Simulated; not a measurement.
# BiH4: from a guess to a relaxed structure, part 2 of 2

Where does this trial cell of BiH4 go when cell and atoms are let free?

DFT PBE, scalar-relativistic, plane waves, PAW. Earlier steps stand in the parts before.

### 4 Relaxation on the finer mesh

The end of the coarse run is made exact in the group found at a tolerance of 0.06 Å and reduced to its primitive cell.

The input, input.yaml:

```yaml
crystal:
  lattice:
    - [-2.4566357105, 2.4566357105, 2.4566357105]
    - [2.4566357105, -2.4566357105, 2.4566357105]
    - [2.4566357105, 2.4566357105, -2.4566357105]
  atoms:
    - { symbol: Bi, position: [0.0, 0.0, 0.0] }
    - { symbol: H, position: [0.5, 0.5, 0.5] }
    - { symbol: H, position: [0.0, 0.0, 0.5] }
    - { symbol: H, position: [0.0, 0.5, 0.0] }
    - { symbol: H, position: [0.5, 0.0, 0.0] }
basis:
  ecutwfc: 420
kpoints:
  mp_grid: { grid: [12, 12, 12] }
hamiltonian:
  xc: pbe
scf:
  occupations: { method: gaussian, width: 0.1 }
output:
  forces: true
  stress: true
  eigenvalues: true
  write_density: true
  write_potential: true
  elf: true
  volumetric_format: npy
relax:
  adjacent_minimum: "off"
  f_tol: 0.01
  max_steps: 80
  cell: { stress_tol: 0.05 }
```

Started as:

```
> dft run input.yaml --threads 1 --pin off --max-ram 2560MiB --backend cpu --events-out ev --progress --plain --runs-dir out
```

Standard output:

```text
Warning: RAYON_NUM_THREADS=1 ignored (pool sized by the plan → 1); use --threads N
Engine: dft, x86_64-unknown-linux-gnu
Pseudopotentials: kind: paw
Pseudopotential: Bi, paw, valence charge 15, recommended cutoff 420 eV (normal), Bi.paw
Pseudopotential: H, paw, valence charge 1, recommended cutoff 420 eV (normal), H.paw
Functional definition: PBE
  parameter kappa = 0.804
  parameter beta = 0.06672455060314922
  exchange = pbe_x(kappa = kappa, mu = beta*pi^2/3)
  correlation = pbe_c(beta = beta)
Crystal: 5 atoms, lattice volume = 59.304 Å³
Basis set: ecut = 420 eV, 1157 PW (Γ), exchange–correlation on 60×60×60 points (8 copies of the dense FFT grid, shifted against one another)
Bands: 15, of which v1, the nominal top of the filled ones, is band 10 counted from 1 (9 counted from 0)
Symmetry: 48 space group operations
Space group: Im-3m (ITA 229), of the structure as read, at distance tolerance 3.9e-5 Å
k-points: 72 of 1728
Non-local potential: Bi, projectors of the file, l = 0: 2, l = 1: 2, l = 2: 2, l = 3: 2
Non-local potential: H, projectors of the file, l = 0: 2, l = 1: 1
PAW form: soft (Blöchl's): semilocal exchange-correlation on the pseudo side does not see the compensation charge
PAW one-centre angular grid: Bi, 590 points (default); XC on 64 Gauss nodes
PAW one-centre angular grid: H, 110 points (default); XC on 64 Gauss nodes
Initial density: superposition of atomic densities (neutral atoms: chi_scale 0, normalization atom), corrected by the library's trained network
Initial wavefunctions: pseudopotential atomic-orbital guess
Functional: x = pbe(κ = 0.804, μ = 0.2195149727645171), c = pbe(β = 0.06672455060314922)
SCF iter   1: F=—  HF=-12456.319631 eV  |F-HF|=—  |Δ(HF+E_count)|=         —  Δρ=2.28e-3  dr2=2.53e-3  ethr=1.77e-3  ⟨swp⟩=5.6  Hψ=5879  notcnv=0
preconditioner: auto → LDOS  [metal: Δε(μ)=0.010 eV  Ē_g=10.622 eV  σ=0.100 eV  W_gap=0.06  n_scr=12 (ndim 8)  ℏωp=14.5 eV  f_vac=0.015  D(μ)=3.40/eV (n_scr^D=42)  β→1.0]
SCF iter   2: F=—  HF=-12456.318912 eV  |F-HF|=—  |Δ(HF+E_count)|=   7.19e-4  Δρ=7.89e-4  dr2=3.55e-4  ethr=1.33e-5  ⟨swp⟩=2.8  Hψ=2378  notcnv=0
SCF iter   3: F=—  HF=-12456.318962 eV  |F-HF|=—  |Δ(HF+E_count)|=   4.95e-5  Δρ=3.06e-4  dr2=6.99e-5  ethr=1.87e-6  ⟨swp⟩=2.1  Hψ=1685  notcnv=0
SCF iter   4: F=—  HF=-12456.318943 eV  |F-HF|=—  |Δ(HF+E_count)|=   1.85e-5  Δρ=9.04e-5  dr2=4.61e-6  ethr=3.68e-7  ⟨swp⟩=2.0  Hψ=1641  notcnv=0
SCF iter   5: F=—  HF=-12456.318944 eV  |F-HF|=—  |Δ(HF+E_count)|=   2.96e-7  Δρ=2.02e-5  dr2=2.65e-7  ethr=2.43e-8  ⟨swp⟩=2.0  Hψ=1664  notcnv=0
SCF iter   6: F=-12456.318944 eV  HF=-12456.318944 eV  |F-HF|=1.57e-8  |Δ(HF+E_count)|=   2.55e-7  Δρ=6.14e-6  dr2=2.69e-8  ethr=5.26e-10  ⟨swp⟩=13.2  Hψ=8201  notcnv=0
SCF 1 converged in 6 iterations: F = -12456.318944 eV  dr2 = 2.69e-8
relax step   1: F+E_penalty+E_count = -12456.31894396 eV  Δ(F+E_penalty+E_count) = +0.000e0 eV  max|allowed force component| = 7.268e-30 eV/Å  Δτ_max = 0.0000 Å  P = -0.393 GPa  Ω = 59.304 Å³  (6 SCF iters, dr2 threshold 1.00e-7 eV, accepted)
Crystal: 5 atoms, lattice volume = 58.430 Å³
Initial density: handed on by an earlier stage of this run
Initial wavefunctions: those handed on with the density
iter 1 solved again at ethr=5.41e-6 eV; its pass at ethr=3.10e-3 eV (dr2=1.03e-3 eV) is discarded
SCF iter   1: F=—  HF=-12456.320356 eV  |F-HF|=—  |Δ(HF+E_count)|=         —  Δρ=1.41e-3  dr2=1.05e-3  ethr=5.41e-6  ⟨swp⟩=1.4  Hψ=6996  notcnv=0
preconditioner: auto → LDOS  [metal: Δε(μ)=0.023 eV  Ē_g=10.715 eV  σ=0.100 eV  W_gap=0.13  n_scr=12 (ndim 8)  ℏωp=14.6 eV  f_vac=0.011  D(μ)=3.46/eV (n_scr^D=42)  β→1.0]
SCF iter   2: F=—  HF=-12456.320198 eV  |F-HF|=—  |Δ(HF+E_count)|=   1.58e-4  Δρ=7.33e-4  dr2=2.96e-4  ethr=5.41e-6  ⟨swp⟩=1.0  Hψ=1080  notcnv=0
SCF iter   3: F=—  HF=-12456.320165 eV  |F-HF|=—  |Δ(HF+E_count)|=   3.30e-5  Δρ=1.30e-4  dr2=8.86e-6  ethr=1.56e-6  ⟨swp⟩=2.1  Hψ=1284  notcnv=0
SCF iter   4: F=—  HF=-12456.320166 eV  |F-HF|=—  |Δ(HF+E_count)|=   9.80e-7  Δρ=5.20e-5  dr2=2.29e-6  ethr=4.66e-8  ⟨swp⟩=2.8  Hψ=1861  notcnv=0
SCF iter   5: F=-12456.320165 eV  HF=-12456.320165 eV  |F-HF|=2.36e-9  |Δ(HF+E_count)|=   9.38e-7  Δρ=1.36e-5  dr2=1.86e-7  ethr=2.04e-9  ⟨swp⟩=7.9  Hψ=6913  notcnv=0
SCF 2 converged in 5 iterations: F = -12456.320165 eV  dr2 = 1.86e-7
relax step   2: F+E_penalty+E_count = -12456.32016470 eV  Δ(F+E_penalty+E_count) = -1.221e-3 eV  max|allowed force component| = 1.135e-29 eV/Å  Δτ_max = 0.0000 Å  P = +0.267 GPa  Ω = 58.430 Å³  energy of the carried Pulay correction = +8.578e-4 eV  (5 SCF iters, dr2 threshold 3.87e-7 eV, accepted)
Crystal: 5 atoms, lattice volume = 58.780 Å³
iter 1 solved again at ethr=8.85e-7 eV; its pass at ethr=3.10e-3 eV (dr2=1.68e-4 eV) is discarded
SCF iter   1: F=—  HF=-12456.320138 eV  |F-HF|=—  |Δ(HF+E_count)|=         —  Δρ=5.74e-4  dr2=1.79e-4  ethr=8.85e-7  ⟨swp⟩=2.3  Hψ=6844  notcnv=0
preconditioner: auto → LDOS  [metal: Δε(μ)=0.038 eV  Ē_g=10.682 eV  σ=0.100 eV  W_gap=0.21  n_scr=12 (ndim 8)  ℏωp=14.5 eV  f_vac=0.015  D(μ)=3.43/eV (n_scr^D=42)  β→1.0]
SCF iter   2: F=—  HF=-12456.320113 eV  |F-HF|=—  |Δ(HF+E_count)|=   2.48e-5  Δρ=2.99e-4  dr2=4.93e-5  ethr=8.85e-7  ⟨swp⟩=1.0  Hψ=1080  notcnv=0
SCF iter   3: F=—  HF=-12456.320108 eV  |F-HF|=—  |Δ(HF+E_count)|=   5.52e-6  Δρ=5.09e-5  dr2=1.34e-6  ethr=2.59e-7  ⟨swp⟩=2.1  Hψ=1289  notcnv=0
SCF iter   4: F=—  HF=-12456.320108 eV  |F-HF|=—  |Δ(HF+E_count)|=   1.96e-7  Δρ=2.03e-5  dr2=3.47e-7  ethr=9.42e-10  ⟨swp⟩=11.3  Hψ=8461  notcnv=0
SCF iter   5: F=-12456.320108 eV  HF=-12456.320108 eV  |F-HF|=1.14e-9  |Δ(HF+E_count)|=   1.41e-7  Δρ=5.42e-6  dr2=3.00e-8  ethr=9.42e-10  ⟨swp⟩=10.0  Hψ=7637  notcnv=0
SCF 3 converged in 5 iterations: F = -12456.320108 eV  dr2 = 3.00e-8
relax step   3: F+E_penalty+E_count = -12456.32010767 eV  Δ(F+E_penalty+E_count) = +5.703e-5 eV  max|allowed force component| = 9.537e-30 eV/Å  Δτ_max = 0.0000 Å  P = -0.003 GPa  Ω = 58.780 Å³  energy of the carried Pulay correction = +5.121e-4 eV  (5 SCF iters, dr2 threshold 1.79e-7 eV, accepted)
Initial wavefunctions: pseudopotential atomic-orbital guess (no wavefunctions were taken with the density)
iter 1 solved again at ethr=5.90e-7 eV; its pass at ethr=3.10e-3 eV (dr2=1.12e-4 eV) is discarded
SCF iter   1: F=—  HF=-12456.319555 eV  |F-HF|=—  |Δ(HF+E_count)|=         —  Δρ=2.98e-5  dr2=9.00e-8  ethr=5.90e-7  ⟨swp⟩=3.4  Hψ=8680  notcnv=0
eigensolver tolerance schedule: the retry pair's looser diagonalisation over-reported the residual by 1244.55 of it (diagonalisation noise at 0.31 of the residual, at the tolerance the schedule requests for it); recorded, not acted on — ethr = c·dr2/N_el stays at c = 1.0e-1
preconditioner: auto → LDOS  [metal: Δε(μ)=0.038 eV  Ē_g=10.682 eV  σ=0.100 eV  W_gap=0.21  n_scr=12 (ndim 8)  ℏωp=14.5 eV  f_vac=0.014  D(μ)=3.44/eV (n_scr^D=42)  β→1.0]
SCF iter   2: F=—  HF=-12456.319542 eV  |F-HF|=—  |Δ(HF+E_count)|=   1.37e-5  Δρ=3.00e-6  dr2=1.04e-8  ethr=4.73e-10  ⟨swp⟩=2.8  Hψ=1983  notcnv=0
SCF iter   3: F=—  HF=-12456.319542 eV  |F-HF|=—  |Δ(HF+E_count)|=  2.06e-10  Δρ=1.44e-6  dr2=1.66e-9  ethr=5.45e-11  ⟨swp⟩=2.8  Hψ=1814  notcnv=0
SCF iter   4: F=—  HF=-12456.319542 eV  |F-HF|=—  |Δ(HF+E_count)|=  2.44e-10  Δρ=7.36e-7  dr2=3.54e-10  ethr=8.76e-12  ⟨swp⟩=2.1  Hψ=1750  notcnv=0
SCF iter   5: F=-12456.319542 eV  HF=-12456.319542 eV  |F-HF|=1.82e-12  |Δ(HF+E_count)|=  1.67e-10  Δρ=8.23e-8  dr2=3.16e-12  ethr=1.00e-12  ⟨swp⟩=5.3  Hψ=5467  notcnv=0
SCF 4 converged in 5 iterations: F = -12456.319542 eV  dr2 = 3.16e-12
relax step   4: F+E_penalty+E_count = -12456.31954180 eV  Δ(F+E_penalty+E_count) = +5.659e-4 eV  max|allowed force component| = 8.322e-30 eV/Å  Δτ_max = 0.0000 Å  P = -0.007 GPa  Ω = 58.780 Å³  stress off target by 7.23e-3 GPa  SCF on the basis re-selected at this cell (its energy is not comparable with the rows above)  (5 SCF iters)
basis re-selected at this cell: Δ(F+E_penalty+E_count) = +5.659e-4 eV, ΔP = -0.005 GPa vs the last step (what re-selecting the basis moved, of the pressure what is left beyond the Pulay correction that the steps carried, after the strain that the cell walked since its last selection, with what the two solves' SCF thresholds leave and, on support functions, any second-order correction that the steps lacked; it is no measure of the basis error at this ecutwfc). This SCF's stress stands 7.23e-3 GPa from its target on what of the cell is left free (relax.cell.stress_tol is 5.00e-2 GPa) and its largest allowed force component is 8.32e-30 eV/Å (relax.f_tol is 1.00e-2 eV/Å): within both
SCF converged after 5 iterations
Free energy (F): -12456.319542 eV
Harris-Foulkes:  -12456.319542 eV  (|F-HF|=1.82e-12)
Internal energy: -12456.302349 eV  (E = F + TS)
E sigma→0 (E₀):  -12456.310946 eV
Entropy (-TS):   -0.017192 eV (-3.438 meV/atom)
Fermi energy:    4.977823 eV
--- Per-component energies (eV) ---
  E_band       = -176.338523
  E_kinetic    = 352.385636
  E_local      = -1817.045942  (includes V_loc(G=0)·N_el)
  E_nonlocal   = 567.831077
  E_hartree    = 599.189211
  E_xc         = -184.317650
  E_vxc        = -187.057883  (∫ρ·V_xc dr)
  E_paw        = -10666.816337  (= ΣΔE_a)
  E_vpaw       = -290.825108  (= ΣTr[D̂ρ^β])
  E_aug_tail   = -0.004711  (compensation charges beyond the density's cutoff)
  E_ewald      = -1307.523632
  E_smearing   = -0.017192  (= −TS)
  E_closure    = 0.000000  (closes the sum)
  Σ components = -12456.319542   (vs F -12456.319542, Δ=0.00e0)
--- Forces (eV/Å), atoms counted from 1 ---
  atom   1  Bi     0.00000000    -0.00000000    -0.00000000
  atom   2  H      0.00000000    -0.00000000    -0.00000000
  atom   3  H      0.00000000    -0.00000000    -0.00000000
  atom   4  H      0.00000000    -0.00000000    -0.00000000
  atom   5  H      0.00000000    -0.00000000     0.00000000
  max |Σ_I F_I| component: 1.10e-29 eV/Å
--- Stress (GPa, compression-positive) ---
       -0.007234      -0.000000       0.000000
       -0.000000      -0.007234      -0.000000
       -0.000000       0.000000      -0.007234
  P = ⅓ Tr σ = -0.0072 GPa (-0.072 kbar)
--- Band table (eV; the first three rows and the last of 72) ---
  k-point 0: bands = ["-17.6584", "-17.6584", "-17.6584", "-17.6018", "-17.6018", "-7.4081", "4.4447", "4.4447", "4.4447", "6.0481", "6.0481", "6.0481", "6.0627", "13.1379", "13.1379"]
  k-point 1: bands = ["-17.6586", "-17.6568", "-17.6548", "-17.6021", "-17.6019", "-7.3457", "3.6961", "3.9339", "4.4037", "5.3198", "6.0384", "6.6917", "7.6491", "12.7461", "13.0099"]
  k-point 2: bands = ["-17.6594", "-17.6526", "-17.6450", "-17.6030", "-17.6024", "-7.1642", "2.3066", "3.1521", "4.2953", "5.2184", "6.0098", "7.8612", "9.4601", "12.2044", "12.8467"]
  k-point 71: bands = ["-17.6153", "-17.6153", "-17.6069", "-17.6069", "-17.6069", "-4.9159", "-0.4276", "-0.4276", "-0.4276", "6.0816", "8.2515", "8.2515", "14.6304", "14.6304", "14.6304"]
--- Relaxed structure (3 steps of the walk, 3 accepted, 1 SCFs on fresh bases) ---
  F+E_penalty+E_count = -12456.31954180 eV   max|allowed force component| = 8.322e-30 eV/Å   (the final SCF, on the basis selected at the relaxed cell)
  cell:  # Å, volume = 58.7804 Å³
    - [-2.449387914079818, 2.449387914079818, 2.449387914079818]
    - [2.449387914079818, -2.449387914079818, 2.449387914079818]
    - [2.449387914079818, 2.449387914079818, -2.449387914079818]
  atoms:
    - { symbol: Bi, position: [-4.491497698487944e-37, 2.474406913902525e-35, 2.4131592180147e-35] }
    - { symbol: H, position: [0.5, 0.5, 0.5] }
    - { symbol: H, position: [0.0, 0.0, 0.5] }
    - { symbol: H, position: [0.0, 0.5, 0.0] }
    - { symbol: H, position: [0.5, 0.0, 0.0] }
```

It took 32 s on 1 thread of Intel Xeon at 2.50GHz (Skylake/Cascade Lake), shared host; peak memory 0.4 GiB.

Relaxation path:

| step | E - E(step 1) (eV/cell) | largest force component (eV/Å) | pressure (GPa) | volume (Å³) |
| --- | --- | --- | --- | --- |
| 1 | 0.0000 | 0.0000 | -0.39 | 59.30 |
| 2 | -0.0012 | 0.0000 | 0.27 | 58.43 |
| 3 | -0.0012 | 0.0000 | 0.00 | 58.78 |
| 4 | -0.0006 | 0.0000 | -0.01 | 58.78 |

Step 1 is the start. Step 4 repeats the geometry before it on a plane-wave basis chosen anew for that cell, so its energy need not be comparable with the rows above.

Lengths and angles in the start's conventional setting:

|  | before | after | change |
| --- | --- | --- | --- |
| a (Å) | 4.913 | 4.899 | -0.3 % |
| b (Å) | 4.913 | 4.899 | -0.3 % |
| c (Å) | 4.913 | 4.899 | -0.3 % |
| volume (Å³/atom) | 11.86 | 11.76 | -0.9 % |
| shortest distance (Å) | 2.128 | 2.121 | -0.3 % |
| space group (0.01 Å) | Im-3m | Im-3m | same |

The run keeps the 48 symmetry operations of the start, so it could not have lowered the symmetry.

Axes a, b and c in the maps are those of this run's conventional cell (a, b, c = 4.899, 4.899, 4.899 Å).

Density in a lattice plane of the grid's cell (edges 4.90 and 4.90 Å, at 0.250 of the third edge), which holds H.

Values in e/Å³, 12 rows by 12 columns:
```
0.24 0.22 0.21 0.18 0.11 0.05 0.03 0.05 0.11 0.18 0.21 0.22
0.17 0.21 0.39 0.57 0.31 0.11 0.06 0.11 0.31 0.58 0.39 0.21
0.11 0.18 0.58 1.33 0.58 0.18 0.11 0.18 0.58 1.33 0.58 0.18
0.06 0.11 0.31 0.57 0.39 0.21 0.17 0.21 0.39 0.58 0.31 0.11
0.03 0.05 0.11 0.18 0.21 0.22 0.24 0.22 0.21 0.18 0.11 0.05
0.02 0.03 0.06 0.11 0.17 0.24 0.29 0.24 0.17 0.11 0.06 0.03
0.03 0.05 0.11 0.18 0.21 0.22 0.24 0.22 0.21 0.18 0.11 0.05
0.06 0.11 0.31 0.58 0.39 0.21 0.17 0.21 0.39 0.58 0.31 0.11
0.11 0.18 0.58 1.33 0.58 0.18 0.11 0.18 0.57 1.33 0.57 0.18
0.17 0.21 0.39 0.58 0.31 0.11 0.06 0.11 0.31 0.58 0.39 0.21
0.24 0.22 0.21 0.18 0.11 0.05 0.03 0.05 0.11 0.18 0.21 0.22
0.29 0.24 0.17 0.11 0.06 0.03 0.02 0.03 0.06 0.11 0.17 0.24
```
Columns run along the first of these edges and rows up along the second, over one cell in 12 and 12 even steps from the bottom left corner. Atoms in the plane (fractional): H at (0.25, 0.25), H at (0.25, 0.75), H at (0.75, 0.75), H at (0.75, 0.25).

ELF in the same plane.

Ten even steps from '0' (0.01) to '9' (1.00):
```
332233322100000122333223
223356776420002467765332
223579999741014799997532
224799999852125899999742
125899999852125899999852
125899999742224799999852
014799997532223579999741
002467765332223356776420
000122333223332233322100
000001122233333222110000
000122333223332233322100
002467765332223356776420
014799997532223579999741
125899999742224799999852
125899999852125899999852
224799999852125899999742
223579999741014799997532
223356776420002467765332
332233322100000122333223
333222110000000001122233
```
Columns run along the first of these edges and rows up along the second, over one cell in 24 and 20 even steps from the bottom left corner. Atoms in the plane (fractional): H at (0.25, 0.25), H at (0.25, 0.75), H at (0.75, 0.75), H at (0.75, 0.25).

Both are smooth fields of the valence electrons: close to the nuclei they are not physical.

Maxima of ELF outside the ion cores: 1.00 at H.

### 5 Summary of results

The summary covers parts 1 to 2. Changes of volume or cell count from the first structure of part 1.

```
                                                              quantity                                                                      value
                                symmetry at the end (tolerance 0.05 Å)                                                space group Im-3m (No. 229)
                                                     conventional cell  a = 4.899 Å, b = 4.899 Å, c = 4.899 Å, α = 90.00°, β = 90.00°, γ = 90.00°
                                                                volume                                                              11.76 Å³/atom
energy over the elements (uncorrected; H, N, O, F and Cl as molecules)                                                              +0.75 eV/atom
                                                       gap on the mesh                                                               none (metal)
```

The space group Im-3m (No. 229) is kept, and the volume per atom grows by 69.7 % from the first guess. With a positive formation energy it can't be a ground state. No finished test with a distortion of lower symmetry is shown, so the end may be a saddle point. Spin-orbit coupling is left out for Bi.
